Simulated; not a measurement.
# C3H7BSi, SMILES C#CCB[SiH3]: energies of removing a hydrogen

With the Python package of the program (0.2.0).

Notebook, run cell by cell (the value of a cell's last expression is shown):

In [1]:
```python
import dft

BASIS_SET = "6-31G"
XC = "HF"
```

In [2]:
```python
def energy(molecule, charge=0, unpaired=0):
    calc = (
        molecule.calculation()
        .basis(gaussian=BASIS_SET)
        .functional(XC)
    )
    if charge:
        calc = calc.charge(charge)
    if unpaired:
        calc = calc.spin("collinear", total=unpaired)
    report = calc.run().report
    if report["published_state_doubts"]:
        print("  doubts:", report["published_state_doubts"])
    return report["free_energy_ev"]
```

In [3]:
```python
def without(molecule, index):
    rest = dft.Crystal.molecule()
    for i, site in enumerate(molecule.cartesian_sites):
        if i != index:
            rest = rest.atom(site.symbol, site.position_ang)
    return rest
```

In [4]:
```python
geometry = (
    dft.Crystal.molecule()
    .atom("C", [-2.5071, 0.4871, 0.2089])
    .atom("C", [-1.5962, -0.1354, 0.4874])
    .atom("C", [-0.4559, -0.9404, 0.8274])
    .atom("B", [0.9846, -0.0879, 0.6401])
    .atom("Si", [1.4642, 0.4879, -1.1412])
    .atom("H", [-3.4006, 1.1315, -0.0601])
    .atom("H", [-0.3628, -1.8433, 0.2019])
    .atom("H", [-0.4672, -1.2378, 1.8959])
    .atom("H", [1.6099, 0.1435, 1.614])
    .atom("H", [0.4366, 1.3892, -1.6555])
    .atom("H", [2.7295, 1.2163, -1.0007])
    .atom("H", [1.6421, -0.6657, -1.9841])
)
```

In [5]:
```python
whole = energy(geometry, 0)
hydrogen = energy(dft.Crystal.molecule().atom("H", (0, 0, 0)), 0, 1)
print(f"E(molecule) = {whole:.5f} eV, E(H) = {hydrogen:.5f} eV")
for index in [5, 7, 8]:
    radical = energy(without(geometry, index), 0, 1)
    print(f"H{index}: homolysis {96.485332 * (radical + hydrogen - whole):.1f} kJ/mol")
    anion = energy(without(geometry, index), -1)
    print(f"H{index}: loss of a proton {96.485332 * (anion - whole):.1f} kJ/mol")
```
```text
E(molecule) = -11729.68561 eV, E(H) = -13.55761 eV
H5: homolysis 446.7 kJ/mol
H5: loss of a proton 1707.2 kJ/mol
H7: homolysis 335.7 kJ/mol
H7: loss of a proton 1756.1 kJ/mol
H8: homolysis 356.6 kJ/mol
H8: loss of a proton 1825.6 kJ/mol
```

Caveats:
- These settings explore the input space; basis and method may be short of convergence.
- The geometry is a force-field or estimated start, not a minimum of this method, and the basis set is short of its limit. All parts are taken at fixed geometry, without zero-point energy.
- The expectation value of S² is noticeably off S(S+1) in at least one run, so that state is spin-contaminated.
- Hartree-Fock leaves correlation out, so bond, atomisation and ionisation energies come out well too low.
- Anions want diffuse functions, which this basis lacks.
- It ran for 8.2 s on 1 thread of Arm Neoverse V2, with other jobs on the host, peak memory 0.21 GiB.
